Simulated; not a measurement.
# FeCl4: what a guessed cell relaxes into, part 3 of 4

Aim: relax a trial structure of FeCl4 and see where it ends.

DFT PBE, scalar-relativistic, plane waves, PAW.

### Step 4. Final relaxation

The end of the coarse run is made exact in the group found at a tolerance of 0.06 Å and reduced to its primitive cell.

Input file input.yaml:

```yaml
crystal:
  lattice:
    - [5.1146042035, 0.0, 0.0]
    - [0.0, 5.1146042035, 0.0]
    - [0.0, 0.0, 5.1146042035]
  atoms:
    - { symbol: Fe, position: [0.0, 0.0, 0.0], spin: 3.75 }
    - { symbol: Cl, position: [0.5, 0.5, 0.5], spin: -0.29 }
    - { symbol: Cl, position: [0.0, 0.5, 0.5], spin: -0.29 }
    - { symbol: Cl, position: [0.5, 0.0, 0.5], spin: -0.29 }
    - { symbol: Cl, position: [0.5, 0.5, 0.0], spin: -0.29 }
basis:
  ecutwfc: 420
kpoints:
  mp_grid: { grid: [8, 8, 8] }
hamiltonian:
  xc: pbe
scf:
  occupations: { method: gaussian, width: 0.1 }
output:
  forces: true
  stress: true
  eigenvalues: true
  populations: true
  write_density: true
  write_potential: true
  elf: true
  volumetric_format: npy
magnetization:
  spin_polarized: true
relax:
  adjacent_minimum: "off"
  f_tol: 0.01
  max_steps: 80
  cell: { stress_tol: 0.05 }
```

Started as:

```bash
$ dft run input.yaml --threads 1 --pin off --max-ram 2048MiB --backend cpu --events-out ev --progress --plain --runs-dir out
```

Log:

```text
Warning: RAYON_NUM_THREADS=1 ignored (pool sized by the plan → 1); use --threads N
Engine: dft, x86_64-unknown-linux-gnu
Pseudopotentials: kind: paw
Pseudopotential: Fe, paw, valence charge 16, recommended cutoff 420 eV (normal), Fe.paw
Pseudopotential: Cl, paw, valence charge 7, recommended cutoff 420 eV (normal), Cl.paw
Functional definition: PBE
  parameter kappa = 0.804
  parameter beta = 0.06672455060314922
  exchange = pbe_x(kappa = kappa, mu = beta*pi^2/3)
  correlation = pbe_c(beta = beta)
Crystal: 5 atoms, lattice volume = 133.794 Å³
Basis set: ecut = 420 eV, 2601 PW (Γ), exchange–correlation on 72×72×72 points (8 copies of the dense FFT grid, shifted against one another)
Bands: 30, of which v1, the nominal top of the filled ones, is band 22 counted from 1 (21 counted from 0)
Symmetry: 48 space group operations
Space group: Pm-3m (ITA 221), of the structure as read, at distance tolerance 5.1e-5 Å
Magnetic group: BNS 221.92 (UNI 1594), of the structure as read, at distance tolerance 5.1e-5 Å
k-points: 35 of 512
Non-local potential: Fe, projectors of the file, l = 0: 3, l = 1: 2, l = 2: 3, l = 3: 1
Non-local potential: Cl, projectors of the file, l = 0: 2, l = 1: 2, l = 2: 2
PAW form: soft (Blöchl's): semilocal exchange-correlation on the pseudo side does not see the compensation charge
PAW one-centre angular grid: Fe, 590 points (default); XC on 64 Gauss nodes
PAW one-centre angular grid: Cl, 110 points (default); XC on 64 Gauss nodes
Starting moments: Σ|m| = 4.91 μB on 5 of 5 sites
Initial wavefunctions: pseudopotential atomic-orbital guess
Functional: x = pbe(κ = 0.804, μ = 0.2195149727645171), c = pbe(β = 0.06672455060314922)
SCF iter   1: F=—  HF=-8794.940441 eV  |F-HF|=—  |Δ(HF+E_count)|=         —  Δρ=8.80e-2 (↑4.48e-2 ↓8.80e-2)  dr2=2.78e1  dr2_m=7.79e-1  M=3.254 μB ∫|m|=3.308 μB  β_m=0.30  ethr=3.10e-3  ⟨swp⟩=6.2  Hψ=8678  notcnv=0
Mixer restart at iter 1: flushing history
preconditioner: auto → Kerker (q_TF=auto, 2.267 Å⁻¹)  [metal: Δε(μ)=0.033 eV  Ē_g=8.400 eV  σ=0.100 eV  W_gap=0.18  n_scr=26 (ndim 8)  ℏωp=19.3 eV  f_vac=0.017  D(μ)=12.91/eV (n_scr^D=170)]
spin=Collinear: Kerker preconditioning applied to the charge; magnetization (m = ρ↑ − ρ↓) channel mixes plain (no charge-response kernel on spin).
SCF iter   2: F=—  HF=-8794.658187 eV  |F-HF|=—  |Δ(HF+E_count)|=   2.82e-1  Δρ=3.34e-2 (↑1.81e-2 ↓3.34e-2)  dr2=5.01e0  dr2_m=2.25e-1  M=3.308 μB ∫|m|=4.039 μB  β_m=0.36  ethr=3.10e-3  ⟨swp⟩=3.1  Hψ=5221  notcnv=1  defer=59
SCF iter   3: F=—  HF=-8794.533246 eV  |F-HF|=—  |Δ(HF+E_count)|=   1.25e-1  Δρ=1.51e-2 (↑1.11e-2 ↓1.51e-2)  dr2=9.62e-1  dr2_m=6.04e-2  M=3.040 μB ∫|m|=4.196 μB  β_m=0.50  ethr=3.10e-3  ⟨swp⟩=3.0  Hψ=3790  notcnv=0  defer=63
SCF iter   4: F=—  HF=-8794.552183 eV  |F-HF|=—  |Δ(HF+E_count)|=   1.89e-2  Δρ=6.68e-3 (↑6.26e-3 ↓6.68e-3)  dr2=1.52e-1  dr2_m=5.44e-3  M=3.102 μB ∫|m|=3.975 μB  β_m=0.72  ethr=2.19e-3  ⟨swp⟩=2.3  Hψ=3423  notcnv=0  defer=159
SCF iter   5: F=—  HF=-8794.678490 eV  |F-HF|=—  |Δ(HF+E_count)|=         —  Δρ=6.72e-3 (↑2.72e-3 ↓6.72e-3)  dr2=1.49e-1  dr2_m=9.98e-3  M=3.284 μB ∫|m|=3.885 μB  β_m=0.72  ethr=3.45e-4  ⟨swp⟩=2.5  Hψ=3969  notcnv=0  defer=160
Mixer restart at iter 5: flushing history
SCF iter   6: F=—  HF=-8794.701807 eV  |F-HF|=—  |Δ(HF+E_count)|=   2.33e-2  Δρ=3.82e-3 (↑3.82e-3 ↓3.56e-3)  dr2=4.08e-2  dr2_m=1.05e-3  M=3.153 μB ∫|m|=3.895 μB  β_m=0.62  ethr=3.39e-4  ⟨swp⟩=2.2  Hψ=3419  notcnv=0  defer=160
SCF iter   7: F=—  HF=-8794.694099 eV  |F-HF|=—  |Δ(HF+E_count)|=   7.71e-3  Δρ=1.84e-3 (↑1.02e-3 ↓1.84e-3)  dr2=2.39e-2  dr2_m=3.13e-4  M=3.227 μB ∫|m|=3.901 μB  β_m=0.62  ethr=9.28e-5  ⟨swp⟩=2.0  Hψ=4499  notcnv=0  defer=155
SCF iter   8: F=—  HF=-8794.692342 eV  |F-HF|=—  |Δ(HF+E_count)|=   1.76e-3  Δρ=8.77e-4 (↑4.99e-4 ↓8.77e-4)  dr2=1.52e-3  dr2_m=3.18e-4  M=3.167 μB ∫|m|=3.913 μB  β_m=0.81  ethr=5.43e-5  ⟨swp⟩=1.6  Hψ=2274  notcnv=0  defer=155
SCF iter   9: F=—  HF=-8794.693821 eV  |F-HF|=—  |Δ(HF+E_count)|=   1.48e-3  Δρ=4.79e-4 (↑2.89e-4 ↓4.79e-4)  dr2=6.99e-4  dr2_m=5.42e-5  M=3.147 μB ∫|m|=3.915 μB  β_m=0.91  ethr=3.45e-6  ⟨swp⟩=2.0  Hψ=2508  notcnv=0  defer=155
SCF iter  10: F=—  HF=-8794.694403 eV  |F-HF|=—  |Δ(HF+E_count)|=   5.82e-4  Δρ=9.04e-5 (↑6.79e-5 ↓9.04e-5)  dr2=5.43e-5  dr2_m=1.76e-6  M=3.133 μB ∫|m|=3.917 μB  β_m=0.93  ethr=1.59e-6  ⟨swp⟩=2.0  Hψ=3558  notcnv=0  defer=155
SCF iter  11: F=—  HF=-8794.694411 eV  |F-HF|=—  |Δ(HF+E_count)|=   7.88e-6  Δρ=1.96e-5 (↑1.36e-5 ↓1.96e-5)  dr2=2.17e-6  dr2_m=6.01e-8  M=3.127 μB ∫|m|=3.917 μB  β_m=0.96  ethr=1.23e-7  ⟨swp⟩=2.1  Hψ=3167  notcnv=0  defer=155
SCF iter  12: F=—  HF=-8794.694413 eV  |F-HF|=—  |Δ(HF+E_count)|=   1.90e-6  Δρ=7.71e-6 (↑3.33e-6 ↓7.71e-6)  dr2=1.77e-7  dr2_m=1.29e-8  M=3.126 μB ∫|m|=3.917 μB  β_m=0.98  ethr=4.94e-9  ⟨swp⟩=2.0  Hψ=3646  notcnv=0  defer=155
SCF iter  13: F=—  HF=-8794.694413 eV  |F-HF|=—  |Δ(HF+E_count)|=   4.85e-8  Δρ=3.13e-6 (↑1.81e-6 ↓3.13e-6)  dr2=2.76e-8  dr2_m=4.13e-9  M=3.126 μB ∫|m|=3.918 μB  β_m=0.99  ethr=4.01e-10  ⟨swp⟩=2.2  Hψ=2940  notcnv=0  defer=155
SCF iter  14: F=-8794.694413 eV  HF=-8794.694413 eV  |F-HF|=1.85e-8  |Δ(HF+E_count)|=   6.09e-9  Δρ=3.01e-6 (↑8.40e-7 ↓3.01e-6)  dr2=2.13e-8  dr2_m=2.69e-9  M=3.126 μB ∫|m|=3.918 μB  ethr=6.28e-11  ⟨swp⟩=11.1  Hψ=14030  notcnv=0
SCF 1 converged in 14 iterations: F = -8794.694413 eV  dr2 = 2.13e-8
relax step   1: F+E_penalty+E_count = -8794.69441273 eV  Δ(F+E_penalty+E_count) = +0.000e0 eV  max|allowed force component| = 4.207e-29 eV/Å  Δτ_max = 0.0000 Å  P = -0.359 GPa  Ω = 133.794 Å³  (14 SCF iters, dr2 threshold 1.00e-7 eV, accepted)
[... 17 lines left out ...]
relax step   2: F+E_penalty+E_count = -8794.69616548 eV  Δ(F+E_penalty+E_count) = -1.753e-3 eV  max|allowed force component| = 2.978e-30 eV/Å  Δτ_max = 0.0000 Å  P = -0.167 GPa  Ω = 132.792 Å³  energy of the carried Pulay correction = +1.035e-4 eV  (8 SCF iters, dr2 threshold 3.23e-7 eV, accepted)
[... 15 lines left out ...]
relax step   3: F+E_penalty+E_count = -8794.69669337 eV  Δ(F+E_penalty+E_count) = -5.279e-4 eV  max|allowed force component| = 1.241e-29 eV/Å  Δτ_max = 0.0000 Å  P = +0.004 GPa  Ω = 131.934 Å³  energy of the carried Pulay correction = +1.929e-4 eV  (10 SCF iters, accepted)
[... 15 lines left out ...]
relax step   4: F+E_penalty+E_count = -8794.69649312 eV  Δ(F+E_penalty+E_count) = +2.003e-4 eV  max|allowed force component| = 1.578e-29 eV/Å  Δτ_max = 0.0000 Å  P = +0.005 GPa  Ω = 131.934 Å³  stress off target by 5.16e-3 GPa  SCF on the basis re-selected at this cell (its energy is not comparable with the rows above)  (10 SCF iters)
basis re-selected at this cell: Δ(F+E_penalty+E_count) = +2.003e-4 eV, ΔP = +0.001 GPa vs the last step (what re-selecting the basis moved, of the pressure what is left beyond the Pulay correction that the steps carried, after the strain that the cell walked since its last selection, with what the two solves' SCF thresholds leave and, on support functions, any second-order correction that the steps lacked; it is no measure of the basis error at this ecutwfc). This SCF's stress stands 5.16e-3 GPa from its target on what of the cell is left free (relax.cell.stress_tol is 5.00e-2 GPa) and its largest allowed force component is 1.58e-29 eV/Å (relax.f_tol is 1.00e-2 eV/Å): within both
SCF converged after 10 iterations
Magnetization: 3.1273 μB (23.5637 up, 20.4363 down)
Absolute magnetization: 3.9171 μB (∫|ρ↑−ρ↓|, with the PAW one-centre terms)
Spin contamination: 0.4011 ħ² per cell (⟨S²⟩ above its minimum at these occupations)
Per-site moments (μB) at R_I (Å): [(3.448486696914986, 1.484889229222248), (-0.16103799630348933, 1.0499752432939176), (-0.060570398637942224, 1.0499752432939176), (-0.060570398637941794, 1.0499752432939176), (-0.060570398637942266, 1.0499752432939176)]
Free energy (F): -8794.696493 eV
Harris-Foulkes:  -8794.696493 eV  (|F-HF|=3.82e-11)
Internal energy: -8794.634930 eV  (E = F + TS)
E sigma→0 (E₀):  -8794.665711 eV
Entropy (-TS):   -0.061564 eV (-12.313 meV/atom)
Fermi energy:    3.576817 eV
--- Per-component energies (eV) ---
  E_band       = -533.932257
  E_kinetic    = 979.230119
  E_local      = -4411.093909  (includes V_loc(G=0)·N_el)
  E_nonlocal   = 353.258316
  E_hartree    = 1735.938075
  E_xc         = -535.974086
  E_vxc        = -625.698639  (∫ρ·V_xc dr)
  E_paw        = -4012.452206  (= ΣΔE_a)
  E_vpaw       = -301.505956  (= ΣTr[D̂ρ^β])
  E_aug_tail   = 0.001301  (compensation charges beyond the density's cutoff)
  E_ewald      = -2903.542539
  E_smearing   = -0.061564  (= −TS)
  E_closure    = 0.000000  (closes the sum)
  Σ components = -8794.696493   (vs F -8794.696493, Δ=0.00e0)
--- Forces (eV/Å), atoms counted from 1 ---
  atom   1  Fe     0.00000000    -0.00000000    -0.00000000
  atom   2  Cl     0.00000000     0.00000000     0.00000000
  atom   3  Cl     0.00000000    -0.00000000    -0.00000000
  atom   4  Cl     0.00000000    -0.00000000     0.00000000
  atom   5  Cl     0.00000000     0.00000000     0.00000000
  max |Σ_I F_I| component: 1.37e-29 eV/Å
--- Stress (GPa, compression-positive) ---
        0.005159       0.000000       0.000000
        0.000000       0.005159       0.000000
        0.000000       0.000000       0.005159
  P = ⅓ Tr σ = 0.0052 GPa (0.052 kbar)
--- Band table (eV; the first three rows and the last of 70) ---
  k-point 0 ↑: bands = ["-85.2054", "-51.3272", "-51.3272", "-51.3272", "-13.4158", "-10.7712", "-10.7712", "-9.6120", "-2.7477", "-2.7477", "-2.7477", "0.6176", "0.6176", "0.6176", "1.2159", "1.2159", "1.2159", "1.3219", "1.3219", "1.3219", "1.3790", "1.3790", "2.8997", "5.0570", "5.0570", "5.0570", "9.7703", "9.7703", "9.7703", "10.2576"]
[... 3 lines left out ...]
--- Relaxed structure (3 steps of the walk, 3 accepted, 1 SCFs on fresh bases) ---
  F+E_penalty+E_count = -8794.69649312 eV   max|allowed force component| = 1.578e-29 eV/Å   (the final SCF, on the basis selected at the relaxed cell)
  cell:  # Å, volume = 131.9336 Å³
    - [5.090789058394752, -1.7654357823549661e-34, 1.6049416203226965e-35]
    - [-1.7654357823549661e-34, 5.090789058394752, 4.814824860968089e-35]
    - [1.6049416203226965e-35, 4.814824860968089e-35, 5.090789058394752]
  atoms:
    - { symbol: Fe, position: [-4.3303828564575957e-35, 1.4434609521588143e-35, -3.294856521201328e-36] }
    - { symbol: Cl, position: [0.49999999999999994, 0.49999999999999994, 0.49999999999999994] }
    - { symbol: Cl, position: [2.196571014169715e-36, 0.49999999999999994, 0.49999999999999994] }
    - { symbol: Cl, position: [0.49999999999999994, -7.531100619936692e-36, 0.49999999999999994] }
    - { symbol: Cl, position: [0.49999999999999994, 0.49999999999999994, 1.4120813662291395e-36] }
--- Löwdin populations: 5 sites ---
  site symbol       q [e]    m [muB]
     0     Fe     15.0293     3.5244
     1     Cl      6.7656    -0.1738
     2     Cl      7.3389    -0.0732
     3     Cl      7.3389    -0.0732
     4     Cl      7.3389    -0.0732
  spilling = 0.004281 (of n_electrons = 44.000000)
```

It took 87 s on 1 thread of Intel Xeon Platinum 8375C at 2.90GHz (Ice Lake), shared host; peak memory 0.59 GiB.

The steps of the relaxation:

| step | E - E(step 1) (eV/cell) | largest force component (eV/Å) | pressure (GPa) | volume (Å³) |
| --- | --- | --- | --- | --- |
| 1 | 0.0000 | 0.0000 | -0.36 | 133.79 |
| 2 | -0.0018 | 0.0000 | -0.17 | 132.79 |
| 3 | -0.0023 | 0.0000 | 0.00 | 131.93 |
| 4 | -0.0021 | 0.0000 | 0.01 | 131.93 |

Step 1 is the start. Step 4 repeats the geometry before it on a plane-wave basis chosen anew for that cell, so its energy need not be comparable with the rows above.

|  | before | after | change |
| --- | --- | --- | --- |
| a (Å) | 5.115 | 5.091 | -0.5 % |
| b (Å) | 5.115 | 5.091 | -0.5 % |
| c (Å) | 5.115 | 5.091 | -0.5 % |
| volume (Å³/atom) | 26.76 | 26.39 | -1.4 % |
| shortest distance (Å) | 2.557 | 2.545 | -0.5 % |
| space group (0.01 Å) | Pm-3m | Pm-3m | same |

The run keeps the 48 symmetry operations of the start, so it could not have lowered the symmetry.

Site by site:

```csv
atom,moment in the atom's sphere (μB),Löwdin electrons
Fe1,3.45,15.03
Cl2,-0.16,6.77
Cl3,-0.06,7.34
Cl4,-0.06,7.34
Cl5,-0.06,7.34
```

The Löwdin counts miss 0.19 of the 44 electrons, which the atomic orbitals do not span, so they are no charges.

Density in a lattice plane of the grid's cell (edges 5.09 and 5.09 Å, at 0.000 of the third edge), which holds Fe and Cl.

Values in e/Å³, 12 rows by 12 columns:
```
12.50  4.34  0.43  0.08  0.03  0.02  0.02  0.02  0.03  0.08  0.43  4.34
 1.03  0.43  0.11  0.04  0.03  0.04  0.04  0.04  0.03  0.04  0.11  0.43
 0.11  0.08  0.04  0.05  0.09  0.16  0.21  0.16  0.09  0.05  0.04  0.08
 0.03  0.03  0.03  0.09  0.27  0.68  0.96  0.68  0.27  0.09  0.03  0.03
 0.01  0.02  0.04  0.16  0.68  1.71  1.63  1.71  0.68  0.16  0.04  0.02
 0.01  0.02  0.04  0.21  0.96  1.63 -0.25  1.63  0.96  0.21  0.04  0.02
 0.01  0.02  0.04  0.16  0.68  1.71  1.63  1.71  0.68  0.16  0.04  0.02
 0.03  0.03  0.03  0.09  0.27  0.68  0.96  0.68  0.27  0.09  0.03  0.03
 0.11  0.08  0.04  0.05  0.09  0.16  0.21  0.16  0.09  0.05  0.04  0.08
 1.03  0.43  0.11  0.04  0.03  0.04  0.04  0.04  0.03  0.04  0.11  0.43
12.50  4.34  0.43  0.08  0.03  0.02  0.02  0.02  0.03  0.08  0.43  4.34
36.03 12.50  1.03  0.11  0.03  0.01  0.01  0.01  0.03  0.11  1.03 12.50
```
Columns run along the first of these edges and rows up along the second, over one cell in 12 and 12 even steps from the bottom left corner. Atoms in the plane (fractional): Fe at (1.00, 1.00), Cl at (0.50, 0.50).

ELF in the same plane.

Ten even steps from '0' (0.01) to '9' (0.90):
```
886532110000000001123568
764211000000000000011246
542100000001110000000124
321000001234443210000012
211000124677877642100011
100001257899999875210000
000002579999999997520000
000014789999999998741000
000025799997579999752000
000025899984248999852000
000025799997579999752000
000014789999999998741000
000002579999999997520000
100001257899999875210000
211000124677877642100011
321000001234443210000012
542100000001110000000124
764211000000000000011246
886532110000000001123568
997643210000000001234679
```
Columns run along the first of these edges and rows up along the second, over one cell in 24 and 20 even steps from the bottom left corner. Atoms in the plane (fractional): Fe at (1.00, 1.00), Cl at (0.50, 0.50).

Both are smooth fields of the valence electrons: close to the nuclei they are not physical.

Spin density (up less down) in a lattice plane of the grid's cell (edges 5.09 and 5.09 Å, at 0.000 of the third edge), which holds Fe and Cl.

Ten even steps from ' ' (0.00 e/Å³) to '@' (7.92 e/Å³):
```
++==::                                      ::==
....                                          ..
                                                
                                                
                                                
                                                
                                                
                                                
                                                
                                                
                                                
                                                
                                                
                                                
                                                
                                                
                                                
....                                          ..
++==::                                      ::==
@@**::                                      ::**
```
Columns run along the first of these edges and rows up along the second, over one cell in 24 and 20 even steps from the bottom left corner. Atoms in the plane (fractional): Fe at (1.00, 1.00), Cl at (0.50, 0.50).

Maxima of ELF outside the ion cores: 0.90 beside Cl, off the lines to its neighbours, 0.8 Å from Cl; 0.86 in the shell around Cl, 0.7 Å from Cl.

[end of part 3 of 4]
